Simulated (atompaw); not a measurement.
**A PAW (atompaw) potential for ytterbium, from input to tests**

Task: generate the file, and judge it by its logarithmic derivatives, its ghosts and its cutoff.

The numbers are computed with atompaw 4.2.0.5 (PBE, scalar-relativistic, spin-unpolarised reference atom).

### 1 The design

The settings as typed:

```json
{
  "element": "ytterbium (Yb, Z = 70)",
  "type": "PAW",
  "frozen core": "[Kr] 4d10",
  "valence charge": "24",
  "reference configuration": "4f13 5s2 5p6 5d1 6s2 6p0",
  "partial waves": "5s (bound): rc 1.75 bohr; 6s (bound): rc 1.85 bohr; 5p (bound): rc 2.45 bohr; 6p (bound, empty): rc 3.00 bohr; 5d (bound): rc 3.00 bohr; 5d channel at 0.3 Ry: rc 3.00 bohr; 4f (bound): rc 1.20 bohr; 4f channel at -0.25 Ry: rc 1.20 bohr",
  "local potential": "ultrasoft scheme with l = 4 at 0 Ry, radius 2.35 bohr",
  "core correction": "smooth core density matched at 2.80 bohr",
  "augmentation charge": "sinc compensation charge, radius 2.65 bohr; PAW radius 3.00 bohr; waves and projectors: custom rrkj gramschmidtortho"
}
```

The outer shells as boxes (Hund's rule for the drawing; the calculation is spin-unpolarised):

```
[Kr] core
4d [↑↓][↑↓][↑↓][↑↓][↑↓]
4f [↑↓][↑↓][↑↓][↑↓][↑↓][↑↓][↑ ]
5s [↑↓]
5p [↑↓][↑↓][↑↓]
5d [↑ ][  ][  ][  ][  ]
6s [↑↓]
6p [  ][  ][  ]
```

The nodes and maxima of the atom's own shells, from an earlier all-electron run, set the scale for the radii.

All-electron outer shells of the reference configuration (PBE, scalar-relativistic, ld1.x):

| shell | level (eV) | outermost node (bohr) | outermost maximum (bohr) |
| --- | --- | --- | --- |
| 4p | -345.94 | 0.26 | 0.48 |
| 4d | -185.41 | 0.24 | 0.49 |
| 5s | -59.34 | 0.58 | 1.07 |
| 5p | -31.02 | 0.62 | 1.22 |
| 4f | -9.61 | – | 0.48 |
| 6s | -4.57 | 1.44 | 3.12 |
| 5d | -1.86 | 0.70 | 1.85 |
| 6p | -1.34 | 1.76 | 4.32 |

### 2 Generating the potential

File Yb.input:

```
Yb 70
GGA-PBE scalarrelativistic loggrid 2001 logderivrange -6 5 276
6 6 5 4 0 0
6 1 0
5 2 1
4 3 13
0 0 0
c
c
c
c
v
v
c
c
c
v
v
c
c
v
v
3
3.00 2.65 2.35 2.80
n
n
y
0.3
n
y
-0.25
n
custom rrkj gramschmidtortho sinc
4 0 ultrasoft
1.75
1.85
2.45
3.00
3.00
3.00
1.20
1.20
PWSCFOUT
UPFDX 0.0125d0 UPFXMIN -7.d0 UPFZMESH 70.d0
END
```

Started as:

```bash
atompaw < Yb.input > Yb.log
```

The output, the file Yb (summary file):

```text
 Completed calculations for Yb (AE)

 Exchange-correlation type: GGA, Perdew-Burke-Ernzerhof

 Radial integration grid is logarithmic 
 r0 =   9.7284957E-05 h =   6.8099470E-03   n =      2001 rmax =   8.0000000E+01

 Scalar relativistic calculation

 AEatom converged in  34 iterations
   nz     =  70.00
   delta  =       2.041348195890E-15

 All Electron Orbital energies:         
  n  l      occupancy      energy
  1  0      2.0000000E+00 -4.5019902E+03
  2  0      2.0000000E+00 -7.6319518E+02
  3  0      2.0000000E+00 -1.7249294E+02
  4  0      2.0000000E+00 -3.4392834E+01
  5  0      2.0000000E+00 -4.3614726E+00
  6  0      2.0000000E+00 -3.3617912E-01
  2  1      6.0000000E+00 -6.7262365E+02
  3  1      6.0000000E+00 -1.4519636E+02
  4  1      6.0000000E+00 -2.5425911E+01
  5  1      6.0000000E+00 -2.2800142E+00
  6  1      0.0000000E+00 -9.8475536E-02
  3  2      1.0000000E+01 -1.1198479E+02
  4  2      1.0000000E+01 -1.3627729E+01
  5  2      1.0000000E+00 -1.3674072E-01
  4  3      1.3000000E+01 -7.0649390E-01

 Total energy
   Total                    :   -28119.23928647244611

 ---
 Completed calculations for Yb (SC)

 Exchange-correlation type: GGA, Perdew-Burke-Ernzerhof

 Radial integration grid is logarithmic 
 r0 =   9.7284957E-05 h =   6.8099470E-03   n =      2001 rmax =   8.0000000E+01

 Scalar relativistic calculation

 SCatom converged in   3 iterations
   nz     =  70.00
   delta  =       8.312106945157E-17

 Valence Electron Orbital energies:         
  n  l      occupancy      energy
   5  0      2.0000000E+00 -4.3614726E+00
   6  0      2.0000000E+00 -3.3617912E-01
   5  1      6.0000000E+00 -2.2800142E+00
   6  1      0.0000000E+00 -9.8475536E-02
   5  2      1.0000000E+00 -1.3674072E-01
   4  3      1.3000000E+01 -7.0649390E-01

 Total energy
   Total                    :   -28119.23928640700615
   Valence                  :    -1010.61106168899994

 PAW parameters: 
       lmax =            3
         rc =    3.0029675806369642     
        irc =         1519
   rc_shape =    2.6565219303756553     
    rc_vloc =    2.3500436447757203     
    rc_core =    2.8052684544984214     
   Vloc: Non norm-conserving form with l= 4;e=   0.0000E+00
   Projector type: RRKJ pseudization + Gram-Schmidt ortho.
   Sinc^2 compensation charge shape zeroed at   2.6565E+00

 Number of basis functions     8
 No.   n  nodes  l      Energy         Cp coeff         Occ
  1    5    4    0   -0.4361473E+01  0.1000000E+01  0.2000000E+01
  2    6    5    0   -0.3361791E+00 -0.2589240E+00  0.2000000E+01
  3    5    3    1   -0.2280014E+01  0.1000000E+01  0.6000000E+01
  4    6    4    1   -0.9847554E-01  0.4954099E+00  0.0000000E+00
  5    5    2    2   -0.1367407E+00  0.1000000E+01  0.1000000E+01
  6  999    3    2    0.3000000E+00  0.1110902E+00  0.0000000E+00
  7    4    0    3   -0.7064939E+00  0.1000000E+01  0.1300000E+02
  8  999    1    3   -0.2500000E+00  0.4339540E-02  0.0000000E+00

 Eigenvalues of overlap operator (in the basis of projectors):
    1        1.85352882E-01
    2        1.88204401E-01
    3        1.12614321E+00
    4        3.22763632E+00
    5        5.59317484E+00
    6        1.09873199E+01
    7        1.26130339E+02
    8        1.33199731E+02

 Orbital leakage outside PAW augmentation regions
   orb  is_core?  %out_of_sphere
   1 0    T           0.00
   2 0    T           0.00
   3 0    T           0.00
   4 0    T           0.00
   5 0    F           0.09
   6 0    F          67.14
   2 1    T           0.00
   3 1    T           0.00
   4 1    T           0.00
   5 1    F           0.90
   6 1    F          91.13
   3 2    T           0.00
   4 2    T           0.00
   5 2    F          38.00
   4 3    F           0.21

 Summary of PAW energies
   Total valence energy     :  -1010.61869303143726
   Smooth energy            :     65.86467821669746
   One center               :  -1076.48337124813474
   Smooth kinetic           :    116.73889669307789
   Vloc energy              :    -33.14742785066816
   Smooth exch-corr         :    -19.91130346283154
   One-center xc            :   -564.83861887079001
```

Wall time 8.6 s (1 thread of Intel Xeon 6975P-C, shared host).

Partial waves on a coarse radial grid (AE all-electron, PS pseudo):

```csv
r (bohr),5d AE,5d PS
0.115,0.1542,0.0004
0.231,-0.0057,0.0030
0.346,-0.2013,0.0098
0.462,-0.2308,0.0227
0.577,-0.1416,0.0425
0.692,-0.0068,0.0700
0.808,0.1325,0.1054
0.923,0.2549,0.1473
1.038,0.3559,0.1948
1.154,0.4358,0.2465
1.269,0.4954,0.2994
1.385,0.5386,0.3523
1.500,0.5678,0.4020
1.615,0.5861,0.4469
1.731,0.5959,0.4858
1.846,0.5990,0.5167
1.962,0.5970,0.5397
2.077,0.5912,0.5543
2.192,0.5827,0.5611
2.308,0.5721,0.5611
2.423,0.5601,0.5556
2.538,0.5472,0.5459
2.654,0.5335,0.5335
2.769,0.5195,0.5197
2.885,0.5052,0.5053
3.000,0.4909,0.4909
```

### 3 Does it scatter like the atom?

Taken from the files of the generation run. The phase is arctan(r·u′/u) with u = r·R, unwrapped, with energies in Ry. A pole is an energy at which the radial function vanishes at the test radius. The pseudo phase is shifted by a multiple of π to meet the all-electron one at the reference energy. Levels narrower than the energy grid can be missing from the poles. The last column is the largest difference on the grid between −1 and +1 Ry.

| channel | radius (bohr) | reference (Ry) | poles AE | poles PS | window around the reference with phases within 0.05 rad (Ry) | largest difference near zero (rad) |
| --- | --- | --- | --- | --- | --- | --- |
| s | 3.00 | -0.34 | -4.34, 1.64 | -4.34, 1.60 | below 3.1 | 0.003 |
| p | 3.00 | -0.10 | -2.21, 2.95 | -2.21, 3.59, 4.58 | below 3.3 | 0.043 |
| d | 3.00 | -0.14 | 0.45 | 0.45 | the whole range | 0.000 |
| f | 3.00 | -0.71 | -0.70, 3.22 | -0.70, 3.15 | below 4.3 | 0.001 |

Phases (rad) along the scan:

```csv
E (Ry),p AE,p PS,s AE,s PS
-6.00,1.427,1.428,1.423,1.423
-5.52,1.420,1.421,1.414,1.414
-5.04,1.411,1.413,1.403,1.403
-4.56,1.401,1.403,1.375,1.375
-4.08,1.388,1.390,-1.738,-1.738
-3.60,1.371,1.373,-1.763,-1.763
-3.12,1.343,1.346,-1.784,-1.785
-2.64,1.268,1.271,-1.812,-1.812
-2.16,-1.639,-1.638,-1.850,-1.850
-1.68,-1.788,-1.786,-1.910,-1.910
-1.20,-1.852,-1.851,-2.021,-2.022
-0.72,-1.936,-1.935,-2.301,-2.301
-0.24,-2.091,-2.090,-3.287,-3.287
0.24,-2.502,-2.498,-4.254,-4.255
0.72,-3.615,-3.574,-4.531,-4.533
1.20,-4.293,-4.254,-4.647,-4.651
1.68,-4.514,-4.480,-4.717,-4.723
2.16,-4.618,-4.583,-4.770,-4.781
2.64,-4.681,-4.643,-4.819,-4.841
3.12,-4.728,-4.683,-4.876,-4.928
3.60,-4.769,-4.713,-4.958,-5.124
4.08,-4.811,-4.738,-5.112,-6.166
4.56,-4.861,-4.791,-5.557,-7.476
```

### 4 Plane-wave convergence, by spherical Bessel functions

A separate test, outside the generator: the pseudo-atom's Hamiltonian at the reference potential is diagonalised in spherical Bessel functions j_l(qr) that vanish at 20 bohr, with q² up to the cutoff.

All-electron valence levels (Ry): 5s -4.3615, 6s -0.3362, 5p -2.2800, 6p -0.0985, 5d -0.1367, 4f -0.7065. The lowest levels of each channel (Ry) by cutoff; the last column sums, over occupied levels, occupation times the distance from the level at 400 Ry. A positive value at high cutoff is not a bound level.

```csv
cutoff (Ry),s #1,s #2,p #1,p #2,d #1,f #1,Σ f·Δε (mRy)
8,-4.2520,-0.3028,-2.2192,-0.0984,-0.1311,0.0972,11104.0
21,-4.3611,-0.3346,-2.2798,-0.0984,-0.1367,0.0972,10453.0
45,-4.3614,-0.3362,-2.2800,-0.0984,-0.1368,0.0970,10446.3
90,-4.3614,-0.3362,-2.2800,-0.0984,-0.1368,-0.7024,53.1
140,-4.3615,-0.3362,-2.2800,-0.0984,-0.1368,-0.7060,6.6
160,-4.3615,-0.3362,-2.2800,-0.0984,-0.1368,-0.7063,2.6
230,-4.3615,-0.3362,-2.2800,-0.0984,-0.1368,-0.7065,0.5
300,-4.3615,-0.3362,-2.2800,-0.0984,-0.1368,-0.7065,0.1
400,-4.3615,-0.3362,-2.2800,-0.0984,-0.1368,-0.7065,0.0
```

The sum stays within 10 mRy from 140 Ry and within 1 mRy from 230 Ry. The sum leaves out empty levels, which can need more. Ghost test: no level below the all-electron spectrum of its channel (s, p, d, f tested).

### 5 Results

| quantity | value |
| --- | --- |
| cutoffs for 10 and 1 mRy, occupied levels | 140 Ry and 230 Ry |
| bound ghosts | none found |
| largest phase difference near zero energy, channels read | 0.043 rad |
| lowest eigenvalue of the overlap (Bessel basis) | 0.199 (s) |
| share of valence orbitals outside the PAW sphere | 5s 0 %, 6s 67 %, 5p 1 %, 6p 91 %, 5d 38 %, 4f 0 % |
| UPF file | written |

**Reading.** By its cutoff, 140 Ry for the looser tolerance, it is very hard. The slowest occupied level is 4f: taken alone it needs 140 Ry to come within 1 mRy, against 25 Ry for 6s. The Bessel-basis test finds no level below the valence levels. Of the channels read, p scatters worst near zero energy, by up to 0.04 rad.
